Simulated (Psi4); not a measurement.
# HfH4O4 (SMILES O[Hf](O)(O)O): revPBE/def2-SVP (core potential)

What is the vertical singlet–triplet gap of HfH4O4 at revPBE/def2-SVP (core potential)? 

The results are computed with Psi4 1.11.

10 further runs of the same task are left out: 8 that didn't finish, 2 set aside as unsound or not needed.

### Step 1. Starting point

HfH4O4 has 9 atoms, charge 0, and is taken as a singlet. As SMILES, `O[Hf](O)(O)O`. The coordinates come from a PBE0-D4/def2-TZVP relaxation. This is one conformer, not always the lowest.

Bond lengths: O1–Hf2 1.935 Å, Hf2–O3 1.935 Å, Hf2–O4 1.935 Å, Hf2–O5 1.935 Å, O1–H6 0.951 Å, O3–H7 0.951 Å, O4–H8 0.951 Å, O5–H9 0.951 Å. Angles: O1–Hf2–O3 109.7°, O1–Hf2–O4 109.3°, O1–Hf2–O5 109.3°, O3–Hf2–O4 109.3°, O3–Hf2–O5 109.3°, O4–Hf2–O5 109.7°, Hf2–O1–H6 155.7°, Hf2–O3–H7 155.6°, Hf2–O4–H8 155.7°, Hf2–O5–H9 155.6°.

### Step 2. The energy at revPBE/def2-SVP (core potential)

File calc.dat:

```
memory 2200 MB

molecule {
  0 1
  O
  Hf 1 1.934836
  O 2 1.934844 1 109.72882
  O 2 1.934846 1 109.34389 3 119.92069
  O 2 1.934852 1 109.34144 4 120.15769
  H 1 0.950876 2 155.65261 3 -99.00518
  H 3 0.950883 2 155.64124 1 -99.07291
  H 4 0.95088 2 155.65326 1 -141.01142
  H 5 0.950879 2 155.63379 1 -20.81999
  symmetry c1
}

set globals {
  basis                def2-SVP
  reference            rks
  puream               true
  e_convergence        1e-09
  d_convergence        1e-08
  scf_type             pk
  dft_radial_points    99
  dft_spherical_points 590
}

result, w = energy("revpbe", return_wfn=True)
oeprop(w, "DIPOLE", "MULLIKEN_CHARGES", "QUADRUPOLE", title="REVPBE")
print_variables()
```

On the command line:

```bash
$ psi4 -n 1 calc.dat calc.out
```

calc.out, cut to the lines that bear on the results:

```text
[...]
    !!!  WARNING: ECP capability is in beta. Please check occupations closely.  !!!
[...]
  Running in c1 symmetry.
[...]
  Nuclear repulsion =  209.799067473132112
[...]
  Multiplicity = 1
[...]
  Nalpha       = 24
  Nbeta        = 24
[...]
    Number of basis functions: 108
[...]
   @RKS iter   1:  -350.42256333947455   -3.00498e-01   1.40501e-02 ADIIS/DIIS
[...]
   @RKS iter  14:  -351.29409587863574   -1.93268e-12   7.53700e-10 DIIS
[...]
    Orbital Energies [Eh]
    ---------------------
    Doubly Occupied:
       1A    -18.741530     2A    -18.741407     3A    -18.741405
       4A    -18.741401     5A     -2.328899     6A     -1.223462
       7A     -1.223460     8A     -1.223376     9A     -0.851503
      10A     -0.838540    11A     -0.838218    12A     -0.838212
      13A     -0.436471    14A     -0.419623    15A     -0.419619
      16A     -0.419449    17A     -0.285037    18A     -0.283334
      19A     -0.261057    20A     -0.261053    21A     -0.260054
      22A     -0.243335    23A     -0.238665    24A     -0.238661
[...]
  @RKS Final Energy:  -351.29409587863574
   => Energetics <=
    Nuclear Repulsion Energy =            209.7990674731321121
    One-Electron Energy =                -915.9355769954822790
    Two-Electron Energy =                 396.7216728703049853
    DFT Exchange-Correlation Energy =     -41.8792592265905910
    Empirical Dispersion Energy =           0.0000000000000000
    VV10 Nonlocal Energy =                  0.0000000000000000
    Total Energy =                       -351.2940958786357442
[...]
 Multipole Moments:
 ------------------------------------------------------------------------------------
     Multipole            Electronic (a.u.)      Nuclear  (a.u.)        Total (a.u.)
 ------------------------------------------------------------------------------------
 L = 1.  Multiply by 2.5417464519 to convert [e a0] to [Debye]
 Dipole X            :          0.0002927           -0.0003780           -0.0000853
 Dipole Y            :          0.0002088           -0.0005161           -0.0003073
 Dipole Z            :          0.0000686           -0.0003335           -0.0002649
 Magnitude           :                                                    0.0004146
 L = 2.  Multiply by 1.3450342976 to convert [e a0^2] to [Debye ang]
 Quadrupole XX       :       -212.2739932          182.7758113          -29.4981819
 Quadrupole XY       :          0.0018578           -0.0013265            0.0005313
[...]
  Mulliken Charges: (a.u.)
   Center  Symbol    Alpha    Beta     Spin     Total
       1     O     4.20352  4.20352  0.00000 -0.40705
       2    HF     5.53314  5.53314  0.00000  0.93372
       3     O     4.20353  4.20353  0.00000 -0.40706
       4     O     4.20353  4.20353  0.00000 -0.40706
       5     O     4.20353  4.20353  0.00000 -0.40706
       6     H     0.41319  0.41319  0.00000  0.17362
       7     H     0.41318  0.41318  0.00000  0.17363
       8     H     0.41319  0.41319  0.00000  0.17362
       9     H     0.41318  0.41318  0.00000  0.17363
   Total alpha = 24.00000, Total beta = 24.00000, Total charge =  0.00000
[...]
```

Run time: 18 s. Hardware: 1 thread of Intel Xeon 6975P-C (Granite Rapids), shared host; peak memory 1 GiB.

### Step 3. The triplet: energy and gradient at U-revPBE/def2-SVP (core potential)

File h4hfo4.py:

```python
import psi4

psi4.set_memory('2200 MB')
psi4.set_num_threads(1)
psi4.core.set_output_file('psi4.out', False)

molecule = psi4.geometry("""
0 3
O     -0.87962972     0.17617917     3.54448370
Hf    -0.00005669    -0.00005669    -0.00007559
O      3.55699369     0.73064371    -0.42690803
O     -0.70545366    -3.36017871    -1.25734817
O     -1.97215598     2.45314797    -1.86056765
H     -1.22832198    -0.48278723     5.17941805
H      4.98358574     1.75485637    -0.80730990
H     -0.40360771    -4.84155392    -2.22857292
H     -3.35135369     3.56976824    -2.14310060
units au
symmetry c1
no_reorient
no_com
""")

options = {'basis': 'def2-SVP', 'reference': 'uks', 'puream': True, 'e_convergence': 1e-09, 'd_convergence': 1e-08, 'scf_type': 'pk', 'dft_radial_points': 99, 'dft_spherical_points': 590, 'maxiter': 100}
psi4.set_options(options)

E, wfn = psi4.gradient('revpbe', return_wfn=True)
psi4.oeprop(wfn, 'QUADRUPOLE', 'MULLIKEN_CHARGES', 'LOWDIN_CHARGES', title='REVPBE')
print('gradient / Eh bohr^-1')
print(E.np.round(6))
print(f'energy = {wfn.energy():.10f} Eh')
for k, v in sorted(psi4.core.scalar_variables().items()):
    print(f'{k:45s} {v:18.10f}')
```

On the command line:

```bash
$ python h4hfo4.py
```

psi4.out, cut to the lines that bear on the results:

```text
[...]
    !!!  WARNING: ECP capability is in beta. Please check occupations closely.  !!!
[...]
  Running in c1 symmetry.
[...]
  Nuclear repulsion =  209.799067305455594
[...]
  Multiplicity = 3
[...]
  Nalpha       = 25
  Nbeta        = 23
[...]
    Number of basis functions: 108
[...]
   @UKS iter   1:  -350.29381490893485   -2.09373e-01   1.24760e-02 ADIIS/DIIS
[...]
   @UKS iter  46:  -351.06322054006432   -1.87583e-12   6.21714e-09 DIIS
[...]
   @S^2 Observed:                2.002655812E+00
[...]
  @UKS Final Energy:  -351.06322054006432
   => Energetics <=
    Nuclear Repulsion Energy =            209.7990673054555941
    One-Electron Energy =                -913.2796964064738177
    Two-Electron Energy =                 394.0893219639596055
    DFT Exchange-Correlation Energy =     -41.6719134030057461
    Empirical Dispersion Energy =           0.0000000000000000
    VV10 Nonlocal Energy =                  0.0000000000000000
    Total Energy =                       -351.0632205400643215
[...]
  -Total Gradient:
     Atom            X                  Y                   Z
    ------   -----------------  -----------------  -----------------
       1       -0.000582559316    -0.014134241838     0.000760504577
       2        0.003384401632     0.001138084845     0.003931984690
       3       -0.003059005181     0.012904847501    -0.005000468286
       4        0.007905612455    -0.000622599109    -0.007428363101
       5       -0.008686057956     0.000369998946     0.006537239369
       6        0.006235344972     0.011390136560    -0.026942885103
       7       -0.023453586338    -0.017223847003     0.006898262692
       8       -0.004569754916     0.024319719426     0.016214328467
       9        0.022826173505    -0.018141315242     0.005030035530
[...]
  Mulliken Charges: (a.u.)
   Center  Symbol    Alpha    Beta     Spin     Total
       1     O     4.25191  3.99388  0.25803 -0.24579
       2    HF     6.24823  5.43841  0.80982  0.31336
       3     O     4.25192  3.99387  0.25805 -0.24579
       4     O     4.25263  3.99210  0.26052 -0.24473
       5     O     4.25260  3.99216  0.26044 -0.24476
       6     H     0.43610  0.39727  0.03883  0.16663
       7     H     0.43610  0.39726  0.03884  0.16663
       8     H     0.43526  0.39753  0.03773  0.16721
       9     H     0.43525  0.39752  0.03773  0.16722
   Total alpha = 25.00000, Total beta = 23.00000, Total charge = -0.00000
[...]
```

On the terminal:

```text
gradient / Eh bohr^-1
[[-0.000583 -0.014134  0.000761]
 [ 0.003384  0.001138  0.003932]
 [-0.003059  0.012905 -0.005   ]
 [ 0.007906 -0.000623 -0.007428]
 [-0.008686  0.00037   0.006537]
 [ 0.006235  0.01139  -0.026943]
 [-0.023454 -0.017224  0.006898]
 [-0.00457   0.02432   0.016214]
 [ 0.022826 -0.018141  0.00503 ]]
energy = -351.0632205401 Eh
CURRENT ENERGY                                   -351.0632205401
CURRENT REFERENCE ENERGY                         -351.0632205401
DD SOLVATION ENERGY                                 0.0000000000
DFT FUNCTIONAL TOTAL ENERGY                      -351.0632205401
DFT TOTAL ENERGY                                 -351.0632205401
DFT VV10 ENERGY                                     0.0000000000
DFT XC ENERGY                                     -41.6719134030
GRID ELECTRONS ALPHA                               25.0000039119
GRID ELECTRONS BETA                                23.0000019650
GRID ELECTRONS TOTAL                               48.0000058768
NUCLEAR REPULSION ENERGY                          209.7990673055
ONE-ELECTRON ENERGY                              -913.2796964065
PCM POLARIZATION ENERGY                             0.0000000000
PE ENERGY                                           0.0000000000
SCF ITERATION ENERGY                             -351.0632205401
SCF ITERATIONS                                     46.0000000000
SCF TOTAL ENERGY                                 -351.0632205401
TWO-ELECTRON ENERGY                               394.0893219640
XC GRID RADIAL POINTS                              99.0000000000
XC GRID SPHERICAL POINTS                          590.0000000000
XC GRID TOTAL POINTS                           504300.0000000000
```

Run time: 77 s. Hardware: 1 thread of Intel Xeon 6975P-C (Granite Rapids), shared host; peak memory 1 GiB.

### Step 4. Summary of results

At revPBE/def2-SVP (core potential):

| quantity | value |
| --- | --- |
| singlet: total energy | -351.29410 Eh |
| singlet: dipole moment | 0.00 D |
| singlet: HOMO energy | -6.49 eV |
| singlet: LUMO energy | -0.41 eV |
| singlet: HOMO–LUMO gap | 6.09 eV |
| triplet: total energy | -351.06322 Eh |
| triplet: dipole moment | 0.03 D |
| triplet: HOMO energy (highest over α and β) | -1.28 eV |
| triplet: ⟨S²⟩ | 2.003 |
| triplet: largest force on an atom | 1.538 eV/Å |
| vertical energy of the triplet above the singlet | 6.282 eV |

**Reading.** At this shape the triplet lies 6.28 eV (145 kcal/mol) above the singlet.
